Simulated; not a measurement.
# LaI: a short molecular-dynamics run

What does LaI do over 30 steps of 1.5 fs under a Nosé-Hoover thermostat at 1200 K? The cell is a defect cell of 4 atoms, taken as it stands, without a relaxation.

Method: DFT PBEsol, plane waves, PAW, scalar-relativistic, no spin polarisation.

## Step 1: Starting point

The cell holds 4 atoms (I2La2): a = 4.351 Å, b = 4.335 Å, c = 10.873 Å, α = 78.62°, β = 89.94°, γ = 59.89°.

Coordinates:

```cif
data_structure
_symmetry_space_group_name_H-M 'P 1'
_symmetry_Int_Tables_number 1
_cell_length_a 4.3513
_cell_length_b 4.3353
_cell_length_c 10.8728
_cell_angle_alpha 78.623
_cell_angle_beta 89.944
_cell_angle_gamma 59.893
_cell_volume 172.78
loop_
_atom_site_label
_atom_site_type_symbol
_atom_site_fract_x
_atom_site_fract_y
_atom_site_fract_z
_atom_site_occupancy
La1 La 0.45817 0.12627 0.16397 1
La2 La 0.50220 0.83913 0.84846 1
I1 I 0.75114 0.43122 0.36321 1
I2 I 0.27571 0.50627 0.65141 1
```

## Step 2: The run

The input, input.yaml:

```yaml
crystal:
  lattice:
    - [2.176133, 3.768017, 0.002331]
    - [-2.160147, 3.758788, -0.003651]
    - [-2.150921, 1.247995, 10.584633]
  atoms:
    - { symbol: La, position: [0.458169, 0.126269, 0.163971] }
    - { symbol: La, position: [0.502197, 0.839127, 0.84846] }
    - { symbol: I, position: [0.751145, 0.431219, 0.363209] }
    - { symbol: I, position: [0.275712, 0.506271, 0.651408] }
kpoints:
  mp_grid: { grid: [4, 4, 2] }
magnetization:
  spin_polarized: false
scf:
  occupations: { method: fermi_dirac, width: 0.05 }
hamiltonian:
  pseudopotentials: { kind: paw }
  xc: pbesol
basis:
  ecutwfc: 420
md:
  timestep: 1.5
  n_steps: 30
  ensemble: nvt_nose_hoover
  temperature: 1200.0
  initial_velocities: maxwell_boltzmann
  seed: 850532
```

On the command line:

```console
> dft run input.yaml --threads 2 --pin off --max-ram 2560MiB --backend cpu --events-out ev --progress --plain --runs-dir out
```

What it wrote:

```text
Warning: md: disabling space-group detection — thermal motion breaks the input geometry's symmetry, so no spatial operation reduces the k-mesh or symmetrises the density; time reversal is kept, so that k and −k are solved as one point where they differ and the mesh holds both, and exact exchange and, on two spinor components, a DFT+U term hold to it where the run has them: on two components no moment then forms, and a state that bears one, which a typed moment (crystal.atoms[].spin; refused beside efield: under a hybrid functional) reaches, can lie lower, under hf by electronvolts; crystal.symmetry.detect: false (a key that needs symmetry detection or time reversal refuses this as the deck is read) with time_reversal: false beside it drops time reversal too
Warning: RAYON_NUM_THREADS=2 ignored (pool sized by the plan → 2); use --threads N
Engine: dft, x86_64-unknown-linux-gnu
Pseudopotentials: kind: paw
Pseudopotential: La, paw, valence charge 11, recommended cutoff 420 eV (normal), La.paw
Pseudopotential: I, paw, valence charge 17, recommended cutoff 420 eV (normal), I.paw
Functional definition: PBEsol
  exchange = pbesol_x
  correlation = pbesol_c
Crystal: 4 atoms, lattice volume = 172.784 Å³
Basis set: ecut = 420 eV, 3401 PW (Γ), exchange–correlation on 60×60×150 points (8 copies of the dense FFT grid, shifted against one another)
Bands: 34, of which v1, the nominal top of the filled ones, is band 28 counted from 1 (27 counted from 0)
Symmetry: 1 space group operations
k-points: 20 of 32 (time reversal used)
Non-local potential: La, projectors of the file, l = 0: 3, l = 1: 2, l = 2: 2, l = 3: 3
Non-local potential: I, projectors of the file, l = 0: 2, l = 1: 2, l = 2: 2, l = 3: 2
PAW form: soft (Blöchl's): semilocal exchange-correlation on the pseudo side does not see the compensation charge
PAW frozen core: La, regenerated for the run's functional, and the local potential with it (the file was generated under x = pbe(κ = 0.804, μ = 0.2195149727645171), c = pbe(β = 0.06672455060314922))
PAW frozen core: I, regenerated for the run's functional, and the local potential with it (the file was generated under x = pbe(κ = 0.804, μ = 0.2195149727645171), c = pbe(β = 0.06672455060314922))
PAW one-centre angular grid: La, 590 points (default); XC on 64 Gauss nodes
PAW one-centre angular grid: I, 590 points (default); XC on 64 Gauss nodes
Initial density: superposition of atomic densities (neutral atoms: chi_scale 0, normalization atom), corrected by the library's trained network
Initial wavefunctions: pseudopotential atomic-orbital guess
Functional: x = pbesol(κ = 0.804, μ = 0.12345679012345678), c = pbesol(β = 0.046)
SCF iter   1: F=—  HF=-27189.818294 eV  |F-HF|=—  |Δ(HF+E_count)|=         —  Δρ=4.21e-3  dr2=3.79e-2  ethr=1.77e-3  ⟨swp⟩=10.2  Hψ=3550  notcnv=0
preconditioner: auto → LDOS  [metal: Δε(μ)=0.037 eV  Ē_g=3.772 eV  σ=0.050 eV  W_gap=0.18  n_scr=36 (ndim 8)  ℏωp=11.3 eV  f_vac=0.017  D(μ)=5.95/eV (n_scr^D=44)  β→1.0]
SCF iter   2: F=—  HF=-27189.816125 eV  |F-HF|=—  |Δ(HF+E_count)|=   2.17e-3  Δρ=1.33e-3  dr2=3.92e-3  ethr=6.78e-5  ⟨swp⟩=5.3  Hψ=1574  notcnv=0
SCF iter   3: F=—  HF=-27189.815808 eV  |F-HF|=—  |Δ(HF+E_count)|=   3.17e-4  Δρ=6.88e-4  dr2=1.49e-3  ethr=7.00e-6  ⟨swp⟩=4.9  Hψ=1516  notcnv=0  defer=3
SCF iter   4: F=—  HF=-27189.815544 eV  |F-HF|=—  |Δ(HF+E_count)|=   2.65e-4  Δρ=2.38e-4  dr2=1.84e-4  ethr=2.66e-6  ⟨swp⟩=2.2  Hψ=1175  notcnv=0
SCF iter   5: F=—  HF=-27189.815511 eV  |F-HF|=—  |Δ(HF+E_count)|=   3.23e-5  Δρ=7.61e-5  dr2=1.63e-5  ethr=3.28e-7  ⟨swp⟩=3.0  Hψ=1342  notcnv=0
SCF iter   6: F=—  HF=-27189.815508 eV  |F-HF|=—  |Δ(HF+E_count)|=   3.00e-6  Δρ=1.84e-5  dr2=1.16e-6  ethr=2.92e-8  ⟨swp⟩=2.0  Hψ=1219  notcnv=0
SCF iter   7: F=—  HF=-27189.815396 eV  |F-HF|=—  |Δ(HF+E_count)|=   1.12e-4  Δρ=6.23e-6  dr2=1.23e-7  ethr=2.08e-9  ⟨swp⟩=3.6  Hψ=1369  notcnv=0
SCF iter   8: F=—  HF=-27189.815396 eV  |F-HF|=—  |Δ(HF+E_count)|=   4.96e-9  Δρ=2.47e-6  dr2=2.96e-8  ethr=2.19e-10  ⟨swp⟩=2.0  Hψ=1246  notcnv=0
SCF iter   9: F=—  HF=-27189.815396 eV  |F-HF|=—  |Δ(HF+E_count)|=   1.33e-9  Δρ=1.04e-6  dr2=6.27e-9  ethr=5.29e-11  ⟨swp⟩=3.0  Hψ=1324  notcnv=0
SCF iter  10: F=-27189.815396 eV  HF=-27189.815396 eV  |F-HF|=4.37e-10  |Δ(HF+E_count)|=  3.35e-10  Δρ=4.52e-7  dr2=6.96e-10  ethr=7.14e-12  ⟨swp⟩=6.3  Hψ=2595  notcnv=0
SCF 1 converged in 10 iterations: F = -27189.815396 eV  dr2 = 6.96e-10
md step     0: t =     0.00 fs  T =  1200.0 K  F+E_penalty+E_count = -27189.81539608 eV  E_kin = 0.465336 eV  conserved = -27189.35006008 eV  (10 SCF iters)
[... 11 lines left out ...]
md step     1: t =     1.50 fs  T =  1193.4 K  F+E_penalty+E_count = -27189.81284787 eV  E_kin = 0.462792 eV  conserved = -27189.35005606 eV  (6 SCF iters)
[... 9 lines left out ...]
md step     2: t =     3.00 fs  T =  1188.6 K  F+E_penalty+E_count = -27189.81098420 eV  E_kin = 0.460933 eV  conserved = -27189.35005214 eV  (6 SCF iters)
[... 1 line left out ...]
md step     3: t =     4.50 fs  T =  1185.8 K  F+E_penalty+E_count = -27189.80986381 eV  E_kin = 0.459820 eV  conserved = -27189.35004854 eV  (6 SCF iters)
md step     4: t =     6.00 fs  T =  1185.0 K  F+E_penalty+E_count = -27189.80954008 eV  E_kin = 0.459505 eV  conserved = -27189.35004539 eV  (7 SCF iters)
md step     5: t =     7.50 fs  T =  1186.3 K  F+E_penalty+E_count = -27189.81006020 eV  E_kin = 0.460036 eV  conserved = -27189.35004280 eV  (3 SCF iters)
md step     6: t =     9.00 fs  T =  1190.0 K  F+E_penalty+E_count = -27189.81146450 eV  E_kin = 0.461452 eV  conserved = -27189.35004073 eV  (2 SCF iters)
md step     7: t =    10.50 fs  T =  1196.0 K  F+E_penalty+E_count = -27189.81378575 eV  E_kin = 0.463787 eV  conserved = -27189.35003914 eV  (3 SCF iters)
md step     8: t =    12.00 fs  T =  1204.5 K  F+E_penalty+E_count = -27189.81704860 eV  E_kin = 0.467064 eV  conserved = -27189.35003809 eV  (2 SCF iters)
md step     9: t =    13.50 fs  T =  1215.4 K  F+E_penalty+E_count = -27189.82126909 eV  E_kin = 0.471298 eV  conserved = -27189.35003763 eV  (3 SCF iters)
md step    10: t =    15.00 fs  T =  1228.8 K  F+E_penalty+E_count = -27189.82645433 eV  E_kin = 0.476492 eV  conserved = -27189.35003771 eV  (7 SCF iters)
md step    11: t =    16.50 fs  T =  1244.6 K  F+E_penalty+E_count = -27189.83260218 eV  E_kin = 0.482644 eV  conserved = -27189.35003841 eV  (2 SCF iters)
md step    12: t =    18.00 fs  T =  1262.9 K  F+E_penalty+E_count = -27189.83970118 eV  E_kin = 0.489738 eV  conserved = -27189.35003974 eV  (3 SCF iters)
md step    13: t =    19.50 fs  T =  1283.6 K  F+E_penalty+E_count = -27189.84773054 eV  E_kin = 0.497750 eV  conserved = -27189.35004156 eV  (2 SCF iters)
md step    14: t =    21.00 fs  T =  1306.5 K  F+E_penalty+E_count = -27189.85666025 eV  E_kin = 0.506646 eV  conserved = -27189.35004394 eV  (3 SCF iters)
md step    15: t =    22.50 fs  T =  1331.6 K  F+E_penalty+E_count = -27189.86645136 eV  E_kin = 0.516381 eV  conserved = -27189.35004694 eV  (2 SCF iters)
md step    16: t =    24.00 fs  T =  1358.8 K  F+E_penalty+E_count = -27189.87705634 eV  E_kin = 0.526903 eV  conserved = -27189.35005046 eV  (3 SCF iters)
md step    17: t =    25.50 fs  T =  1387.8 K  F+E_penalty+E_count = -27189.88841958 eV  E_kin = 0.538148 eV  conserved = -27189.35005446 eV  (2 SCF iters)
md step    18: t =    27.00 fs  T =  1418.5 K  F+E_penalty+E_count = -27189.90047798 eV  E_kin = 0.550047 eV  conserved = -27189.35005886 eV  (3 SCF iters)
md step    19: t =    28.50 fs  T =  1450.6 K  F+E_penalty+E_count = -27189.91316167 eV  E_kin = 0.562521 eV  conserved = -27189.35006368 eV  (2 SCF iters)
md step    20: t =    30.00 fs  T =  1484.0 K  F+E_penalty+E_count = -27189.92639479 eV  E_kin = 0.575485 eV  conserved = -27189.35006885 eV  (8 SCF iters)
md step    21: t =    31.50 fs  T =  1518.5 K  F+E_penalty+E_count = -27189.94009634 eV  E_kin = 0.588847 eV  conserved = -27189.35007425 eV  (2 SCF iters)
md step    22: t =    33.00 fs  T =  1553.7 K  F+E_penalty+E_count = -27189.95418112 eV  E_kin = 0.602512 eV  conserved = -27189.35007980 eV  (3 SCF iters)
md step    23: t =    34.50 fs  T =  1589.5 K  F+E_penalty+E_count = -27189.96856071 eV  E_kin = 0.616378 eV  conserved = -27189.35008545 eV  (2 SCF iters)
md step    24: t =    36.00 fs  T =  1625.5 K  F+E_penalty+E_count = -27189.98314445 eV  E_kin = 0.630343 eV  conserved = -27189.35009121 eV  (3 SCF iters)
md step    25: t =    37.50 fs  T =  1661.5 K  F+E_penalty+E_count = -27189.99784051 eV  E_kin = 0.644301 eV  conserved = -27189.35009701 eV  (2 SCF iters)
md step    26: t =    39.00 fs  T =  1697.2 K  F+E_penalty+E_count = -27190.01255690 eV  E_kin = 0.658146 eV  conserved = -27189.35010275 eV  (3 SCF iters)
md step    27: t =    40.50 fs  T =  1732.4 K  F+E_penalty+E_count = -27190.02720250 eV  E_kin = 0.671772 eV  conserved = -27189.35010844 eV  (2 SCF iters)
md step    28: t =    42.00 fs  T =  1766.7 K  F+E_penalty+E_count = -27190.04168809 eV  E_kin = 0.685075 eV  conserved = -27189.35011388 eV  (3 SCF iters)
md step    29: t =    43.50 fs  T =  1799.9 K  F+E_penalty+E_count = -27190.05592725 eV  E_kin = 0.697953 eV  conserved = -27189.35011927 eV  (2 SCF iters)
[... 11 lines left out ...]
md step    30: t =    45.00 fs  T =  1831.7 K  F+E_penalty+E_count = -27190.06983732 eV  E_kin = 0.710310 eV  conserved = -27189.35012443 eV  (8 SCF iters)
SCF converged after 8 iterations
Free energy (F): -27190.069837 eV
Harris-Foulkes:  -27190.069837 eV  (|F-HF|=3.38e-10)
Internal energy: -27190.027650 eV  (E = F + TS)
E sigma→0 (E₀):  -27190.048744 eV
Entropy (-TS):   -0.042187 eV (-10.547 meV/atom)
Fermi energy:    7.865499 eV
--- Per-component energies (eV) ---
  E_band       = -915.857119
  E_kinetic    = 757.456963
  E_local      = -5328.150696  (includes V_loc(G=0)·N_el)
  E_nonlocal   = 16.923446
  E_hartree    = 2574.610046
  E_xc         = -527.235591
  E_vxc        = -546.276849  (∫ρ·V_xc dr)
  E_paw        = -20131.101651  (= ΣΔE_a)
  E_vpaw       = -965.030333  (= ΣTr[D̂ρ^β])
  E_aug_tail   = 0.000025  (compensation charges beyond the density's cutoff)
  E_ewald      = -4553.693494
  E_core_change = 1.163303  (= ΣΔE_core)
  E_smearing   = -0.042187  (= −TS)
  E_closure    = -0.000000  (closes the sum)
  Σ components = -27190.069837   (vs F -27190.069837, Δ=0.00e0)
--- Forces (eV/Å), atoms counted from 1 ---
  atom   1  La    -0.39841407     0.28145287    -0.63344269
  atom   2  La     0.61136803    -0.60310660     0.64697628
  atom   3  I      0.35736662    -0.16766401     0.12533435
  atom   4  I     -0.57031906     0.48931555    -0.13883800
  max |Σ_I F_I| component: 2.99e-5 eV/Å
--- MD trajectory: 30 steps, t = 0.0 → 45.0 fs ---
  final state: T = 1831.7 K   F+E_penalty+E_count = -27190.06983732 eV   E_kin = 0.710310 eV
  conserved energy: peak-to-peak 8.681e-5 eV (2.170e-5 eV/atom) over 45.0 fs
```

Run time: 72 s. Hardware: 2 threads of an x86-64 CPU, shared host; peak memory 0.56 GiB.

## Step 3: The trajectory

One step in 2; energies are changes from step 0; msd is the mean square displacement from the start, the centre of mass held:

```
time (fs)  T (K)  potential energy change (meV/atom)  conserved energy change (meV/atom)  msd I (Å²)  msd La (Å²)
      0.0   1200                                 0.0                                0.00       0.000        0.000
      3.0   1189                                 1.1                                0.00       0.000        0.000
      6.0   1185                                 1.5                                0.00       0.001        0.000
      9.0   1190                                 1.0                                0.00       0.002        0.001
     12.0   1204                                -0.4                                0.01       0.004        0.001
     15.0   1229                                -2.8                                0.01       0.006        0.002
     18.0   1263                                -6.1                                0.00       0.008        0.003
     21.0   1307                               -10.3                                0.00       0.011        0.004
     24.0   1359                               -15.4                                0.00       0.015        0.005
     27.0   1418                               -21.3                                0.00       0.019        0.007
     30.0   1484                               -27.7                                0.00       0.023        0.009
     33.0   1554                               -34.7                                0.00       0.028        0.011
     36.0   1626                               -41.9                               -0.01       0.033        0.014
     39.0   1697                               -49.3                               -0.01       0.039        0.017
     42.0   1767                               -56.6                               -0.01       0.045        0.020
     45.0   1832                               -63.6                               -0.02       0.051        0.024
```

time (fs), T (K) and a bar:
```
      0.0       1200 #
      1.5       1193 
      4.5       1186 
      6.0       1185 
      7.5       1186 
     10.5       1196 #
     12.0       1204 #
     13.5       1215 #
     15.0       1229 ##
     18.0       1263 ####
     19.5       1284 #####
     21.0       1307 ######
     24.0       1359 ########
     25.5       1388 #########
     27.0       1418 ###########
     30.0       1484 ##############
     31.5       1519 ###############
     33.0       1554 #################
     34.5       1590 ###################
     37.5       1662 ######################
     39.0       1697 ########################
     40.5       1732 #########################
     43.5       1800 #############################
     45.0       1832 ##############################
```

## Step 4: Frames from the trajectory

Extended XYZ, with forces in eV/Å:

```xyz
4
Lattice="2.176 3.768 0.002 -2.160 3.759 -0.004 -2.151 1.248 10.585" Properties=species:S:1:pos:R:3:forces:R:3 pbc="T T T" time_fs=6.0 T=1185 dE=0.0059
La    0.374    2.416    1.737   -0.765    0.500   -0.926
La   -2.564    6.100    8.986    0.853   -0.686    1.269
I    -0.056    4.925    3.829    0.726   -0.313    0.274
I    -1.898    3.729    6.901   -0.815    0.499   -0.617
4
Lattice="2.176 3.768 0.002 -2.160 3.759 -0.004 -2.151 1.248 10.585" Properties=species:S:1:pos:R:3:forces:R:3 pbc="T T T" time_fs=12.0 T=1204 dE=-0.0017
La    0.374    2.429    1.735   -0.752    0.493   -0.938
La   -2.581    6.092    8.997    0.882   -0.744    1.285
I    -0.031    4.944    3.814    0.707   -0.312    0.310
I    -1.904    3.705    6.906   -0.837    0.563   -0.658
4
Lattice="2.176 3.768 0.002 -2.160 3.759 -0.004 -2.151 1.248 10.585" Properties=species:S:1:pos:R:3:forces:R:3 pbc="T T T" time_fs=16.5 T=1245 dE=-0.0172
La    0.372    2.438    1.732   -0.731    0.480   -0.931
La   -2.593    6.085    9.008    0.887   -0.770    1.271
I    -0.012    4.958    3.803    0.683   -0.304    0.320
I    -1.910    3.687    6.908   -0.839    0.593   -0.660
4
Lattice="2.176 3.768 0.002 -2.160 3.759 -0.004 -2.151 1.248 10.585" Properties=species:S:1:pos:R:3:forces:R:3 pbc="T T T" time_fs=22.5 T=1332 dE=-0.0511
La    0.369    2.453    1.726   -0.688    0.453   -0.904
La   -2.606    6.075    9.024    0.870   -0.778    1.215
I     0.016    4.976    3.789    0.637   -0.285    0.311
I    -1.920    3.665    6.911   -0.819    0.610   -0.622
4
Lattice="2.176 3.768 0.002 -2.160 3.759 -0.004 -2.151 1.248 10.585" Properties=species:S:1:pos:R:3:forces:R:3 pbc="T T T" time_fs=28.5 T=1451 dE=-0.0978
La    0.364    2.468    1.718   -0.628    0.416   -0.856
La   -2.617    6.062    9.043    0.827   -0.760    1.114
I     0.045    4.993    3.777    0.576   -0.259    0.281
I    -1.931    3.645    6.911   -0.776    0.603   -0.540
4
Lattice="2.176 3.768 0.002 -2.160 3.759 -0.004 -2.151 1.248 10.585" Properties=species:S:1:pos:R:3:forces:R:3 pbc="T T T" time_fs=33.0 T=1554 dE=-0.1388
La    0.360    2.480    1.710   -0.574    0.383   -0.807
La   -2.624    6.051    9.060    0.780   -0.730    1.012
I     0.068    5.005    3.768    0.523   -0.236    0.247
I    -1.942    3.632    6.910   -0.730    0.583   -0.452
4
Lattice="2.176 3.768 0.002 -2.160 3.759 -0.004 -2.151 1.248 10.585" Properties=species:S:1:pos:R:3:forces:R:3 pbc="T T T" time_fs=39.0 T=1697 dE=-0.1972
La    0.352    2.497    1.698   -0.491    0.334   -0.727
La   -2.631    6.036    9.084    0.702   -0.673    0.843
I     0.100    5.021    3.756    0.444   -0.202    0.190
I    -1.957    3.614    6.908   -0.655    0.541   -0.306
4
Lattice="2.176 3.768 0.002 -2.160 3.759 -0.004 -2.151 1.248 10.585" Properties=species:S:1:pos:R:3:forces:R:3 pbc="T T T" time_fs=45.0 T=1832 dE=-0.2544
La    0.343    2.515    1.685   -0.398    0.281   -0.633
La   -2.637    6.018    9.110    0.611   -0.603    0.647
I     0.134    5.036    3.745    0.357   -0.168    0.125
I    -1.975    3.599    6.905   -0.570    0.489   -0.139
```

## Step 5: What came out

```
                              quantity                             value
                                length                30 steps of 1.5 fs
      temperature, first and last step                   1200 and 1832 K
              temperature, second half  mean 1575 K, from 1332 to 1832 K
         potential energy, second half       -37 meV/atom from the start
largest change of the conserved energy                     0.02 meV/atom
 mean square displacement, second half              I 0.030, La 0.013 Å²
```

**Reading.** Against a set 1200 K the second half averages 1575 K, going from 1332 to 1832 K over that half; the potential energy of that half lies 37 meV/atom under the start, and the run is not yet in equilibrium. The conserved energy strays from its start by at most 0.02 meV/atom, under 0.1 % of the mean kinetic energy, which is good for a step of 1.5 fs. The farthest move is 0.27 Å, and the typical spacing of atoms 3.0 Å: no atom has changed site so far. 45 fs on 4 atoms is far too short and small for converged averages.
